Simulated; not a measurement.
# BaB2Ir2: a trial structure relaxed, part 2 of 2

Where does BaB2Ir2 go from the start given, EuMn2P2 type (P-3m1, No. 164)?

DFT PBE, scalar-relativistic, plane waves, PAW.

## Step 4: Full relaxation

input.yaml reads:

```yaml
crystal:
  lattice:
    - [3.6249882385, 0.0, 0.0]
    - [-1.8124941192, 3.1393319029, 0.0]
    - [0.0, 0.0, 7.4152688739]
  atoms:
    - { symbol: Ba, position: [0.0, 0.0, 0.0] }
    - { symbol: B, position: [0.3333333333, 0.6666666667, 0.6671543959] }
    - { symbol: B, position: [0.6666666667, 0.3333333333, 0.3328456041] }
    - { symbol: Ir, position: [0.3333333333, 0.6666666667, 0.3662289784] }
    - { symbol: Ir, position: [0.6666666667, 0.3333333333, 0.6337710216] }
basis:
  ecutwfc: 420
kpoints:
  mp_grid: { grid: [12, 12, 6] }
hamiltonian:
  xc: pbe
scf:
  occupations: { method: gaussian, width: 0.1 }
output:
  forces: true
  stress: true
  eigenvalues: true
  write_density: true
  write_potential: true
  elf: true
  volumetric_format: npy
relax:
  adjacent_minimum: "off"
  f_tol: 0.01
  max_steps: 80
  cell: { stress_tol: 0.05 }
```

Command:

```bash
$ dft run input.yaml --threads 1 --pin off --max-ram 2560MiB --backend cpu --events-out ev --progress --plain --runs-dir out
```

Output (excerpt; [...] marks lines left out):

```text
Warning: RAYON_NUM_THREADS=1 ignored (pool sized by the plan → 1); use --threads N
[...]
Pseudopotentials: kind: paw
Pseudopotential: Ba, paw, valence charge 10, recommended cutoff 420 eV (normal), Ba.paw
Pseudopotential: B, paw, valence charge 3, recommended cutoff 420 eV (normal), B.paw
Pseudopotential: Ir, paw, valence charge 17, recommended cutoff 420 eV (normal), Ir.paw
Functional definition: PBE
[...]
Crystal: 5 atoms, lattice volume = 84.386 Å³
Basis set: ecut = 420 eV, 1645 PW (Γ), exchange–correlation on 50×50×100 points (8 copies of the dense FFT grid, shifted against one another)
Bands: 30, of which v1, the nominal top of the filled ones, is band 25 counted from 1 (24 counted from 0)
Symmetry: 12 space group operations
Space group: P-3m1 (ITA 164), of the structure as read, at distance tolerance 4.4e-5 Å
k-points: 100 of 864
[...]
        0.000000       0.000000       0.025692
  P = ⅓ Tr σ = -0.0073 GPa (-0.073 kbar)
--- Band table (eV; the first three rows and the last of 100) ---
[...]
--- Relaxed structure (3 steps of the walk, 3 accepted, 1 SCFs on fresh bases) ---
  F+E_penalty+E_count = -30132.88328459 eV   max|allowed force component| = 3.532e-3 eV/Å   (the final SCF, on the basis selected at the relaxed cell)
  cell:  # Å, volume = 84.3667 Å³
    - [3.6254034015390904, -2.887072117590227e-11, 1.686456211491476e-20]
    - [-1.8127017007445425, 3.1396914447138036, -1.0284138504950533e-19]
    - [3.4498115384014916e-20, -2.229993233886504e-19, 7.411872815214425]
  atoms:
    - { symbol: Ba, position: [-2.581660675259787e-35, -9.074451075004319e-36, -2.924242373197392e-21] }
    - { symbol: B, position: [0.33333333333333337, 0.6666666666666667, 0.667508079729255] }
    - { symbol: B, position: [0.6666666666666667, 0.3333333333333334, 0.3324919202707449] }
    - { symbol: Ir, position: [0.33333333333333337, 0.6666666666666667, 0.36611595761170423] }
    - { symbol: Ir, position: [0.6666666666666667, 0.3333333333333334, 0.6338840423882957] }
```

Wall time 68 s (1 thread of Arm Neoverse V2, shared host); peak memory 0.5 GiB.

Relaxation path:

| step | energy from step 1 (eV/cell) | largest force component (eV/Å) | pressure (GPa) | volume (Å³) |
| --- | --- | --- | --- | --- |
| 1 | 0.0000 | 0.0255 | 0.04 | 84.39 |
| 2 | -0.0001 | 0.0038 | 0.09 | 84.29 |
| 3 | -0.0001 | 0.0035 | -0.01 | 84.37 |
| 4 | -0.0001 | 0.0035 | -0.01 | 84.37 |

Step 1 is the start. Step 4 repeats the geometry before it on a plane-wave basis chosen anew for that cell, so its energy need not be comparable with the rows above.

|  | before | after | change |
| --- | --- | --- | --- |
| a (Å) | 3.625 | 3.625 | 0.0 % |
| b (Å) | 3.625 | 3.625 | 0.0 % |
| c (Å) | 7.415 | 7.412 | 0.0 % |
| volume (Å³/atom) | 16.88 | 16.87 | 0.0 % |
| shortest distance (Å) | 2.107 | 2.108 | 0.0 % |
| space group (0.01 Å) | P-3m1 | P-3m1 | same |

Forces and stress were held to the start's 12 operations: a distortion of lower symmetry was not tested.

Density in a lattice plane of the grid's cell (edges 3.63 and 7.41 Å, at 0.333 of the third edge), which holds B and Ir.

Ten even steps from ' ' (0.05 e/Å³) to '@' (8.99 e/Å³):
```
                        
                        
                        
                        
              ......    
            ::++**++::  
          ..==@@@@@@==..
          ..==%%@@%%==..
            ..--==--..  
                        
                        
                        
                        
                        
                        
                        
                        
                        
                        
                        
```
Columns run along the first of these edges and rows up along the second, over one cell in 12 and 20 even steps from the bottom left corner. Atoms in the plane (fractional): B at (0.67, 0.33), Ir at (0.67, 0.63).

ELF in the same plane.

Ten even steps from ' ' (0.02) to '@' (0.81):
```
**%%@@%%**::..........--
::======::....------....
..........::--==++==--::
--::::::--==============
++++==++++======++======
++++****++==**##%%##**==
==++++++====####++####==
--======--==####**####==
::------::--++######++--
::::::::::------==------
::::..::::==++******++==
--::::::--++##++==++##++
==------==####..  ..####
++------++%%##--  ::%%%%
++==----++##%%##++##%%##
--::::::--==**######**==
............::--==--::..
::==++==::..          ..
**%%@@%%**::          --
##@@@@@@##--..      ..==
```
Columns run along the first of these edges and rows up along the second, over one cell in 12 and 20 even steps from the bottom left corner. Atoms in the plane (fractional): B at (0.67, 0.33), Ir at (0.67, 0.63).

Both are smooth fields of the valence electrons: close to the nuclei they are not physical.

The highest ELF values outside the cores: 0.78 on the B–Ir line, 0.7 Å from B.

## Step 5: Variant: xc_grid 4, occupations.method tetrahedron, width left out

Changes to input.yaml since step 4:

```diff
@@ -13,2 +13,3 @@
   ecutwfc: 420
+  xc_grid: 4
 kpoints:
@@ -18,11 +19,7 @@
 scf:
-  occupations: { method: gaussian, width: 0.1 }
+  occupations: { method: tetrahedron }
 output:
   forces: true
+  eigenvalues: true
   stress: true
-  eigenvalues: true
-  write_density: true
-  write_potential: true
-  elf: true
-  volumetric_format: npy
 relax:
```

Command:

```bash
$ dft run input.yaml --threads 1 --pin off --max-ram 2560MiB --backend cpu --events-out ev --progress --plain --runs-dir out
```

Output (excerpt; [...] marks lines left out):

```text
Warning: relax: with tetrahedron occupations the Hellmann–Feynman forces and the energy need not agree along the walk (scf.occupations.method in the input reference, under Limitations); prefer a smearing scheme for the relaxation and re-run the relaxed geometry with tetrahedron [...]
Warning: output.forces, output.stress, relax.cell or npt_langevin: where a Kohn–Sham band that disperses or a degenerate level is filled in part under the method tetrahedron, the forces or the stress that this run publishes need not agree with its energy (scf.occupations.method in the [...]
Warning: RAYON_NUM_THREADS=1 ignored (pool sized by the plan → 1); use --threads N
[...]
[... 5 set-up lines as earlier in the session ...]
[...]
Crystal: 5 atoms, lattice volume = 84.386 Å³
Basis set: ecut = 420 eV, 1645 PW (Γ), exchange–correlation on 100×100×200 points (64 copies of the dense FFT grid, shifted against one another)
[...]
  atom   3  B      0.00000000     0.00000000    -0.00337448
  atom   4  Ir     0.00000000     0.00000000    -0.00009152
  atom   5  Ir    -0.00000000    -0.00000000     0.00009152
[...]
--- Stress (GPa, compression-positive) ---
       -0.016576       0.000000       0.000000
        0.000000      -0.016576      -0.000000
       -0.000000      -0.000000       0.017234
  P = ⅓ Tr σ = -0.0053 GPa (-0.053 kbar)
--- Band table (eV; the first three rows and the last of 100) ---
[...]
--- Relaxed structure (3 steps of the walk, 2 accepted, 1 SCFs on fresh bases) ---
  F+E_penalty+E_count = -30132.87528069 eV   max|allowed force component| = 3.374e-3 eV/Å   (the final SCF, on the basis selected at the relaxed cell)
  cell:  # Å, volume = 84.3500 Å³
    - [3.6254275220700545, -2.8870913261360765e-11, 2.6957079997638993e-20]
    - [-1.8127137610100241, 3.139712333706371, -1.6438632826389855e-19]
    - [5.514335028907175e-20, -3.564522196929744e-19, 7.410299352677809]
  atoms:
    - { symbol: Ba, position: [1.8317304809688406e-36, 3.188838793176823e-35, 0.0] }
    - { symbol: B, position: [0.33333333333333326, 0.6666666666666666, 0.667435421166968] }
    - { symbol: B, position: [0.6666666666666666, 0.3333333333333333, 0.332564578833032] }
    - { symbol: Ir, position: [0.33333333333333326, 0.6666666666666666, 0.36603699565961484] }
    - { symbol: Ir, position: [0.6666666666666666, 0.3333333333333333, 0.633963004340385] }
```

Wall time 62 s (1 thread of Arm Neoverse V2, shared host); peak memory 0.57 GiB.

| run | ending | energy change | pressure (GPa) | gap (eV) | force (eV/Å) | cycles | time |
| --- | --- | --- | --- | --- | --- | --- | --- |
| step 4 | converged | 0 | 0.0 | 0.00 | 0.00 | - | 68 s |
| variant | converged | 0.0 meV/atom (σ→0) | 0.0 | 0.00 | 0.00 | 29 | 62 s |

Changing the numerical grids and smearing leaves the energy as it was (0.0 meV/atom).

## Step 6: Results

This closing draws on all 2 parts. Changes of volume or cell count from the first structure of part 1.

Formation energies count from the elements, computed with the same settings in runs not shown here.

```
                          quantity                                                                       value
                              cell  a = 3.625 Å, b = 3.625 Å, c = 7.412 Å, α = 90.00°, β = 90.00°, γ = 120.00°
                       space group                                                             P-3m1 (No. 164)
                            volume                                                               16.87 Å³/atom
                   gap on the mesh                                                                none (metal)
formation energy from the elements                                                              -0.177 eV/atom
```

In words: The space group stayed P-3m1, and from the first guess the volume went from 18.65 to 16.87 Å³/atom. With -0.18 eV/atom it lies under the elements, which doesn't yet make it stable against other compounds of them. Spin-orbit coupling is left out for Ir.
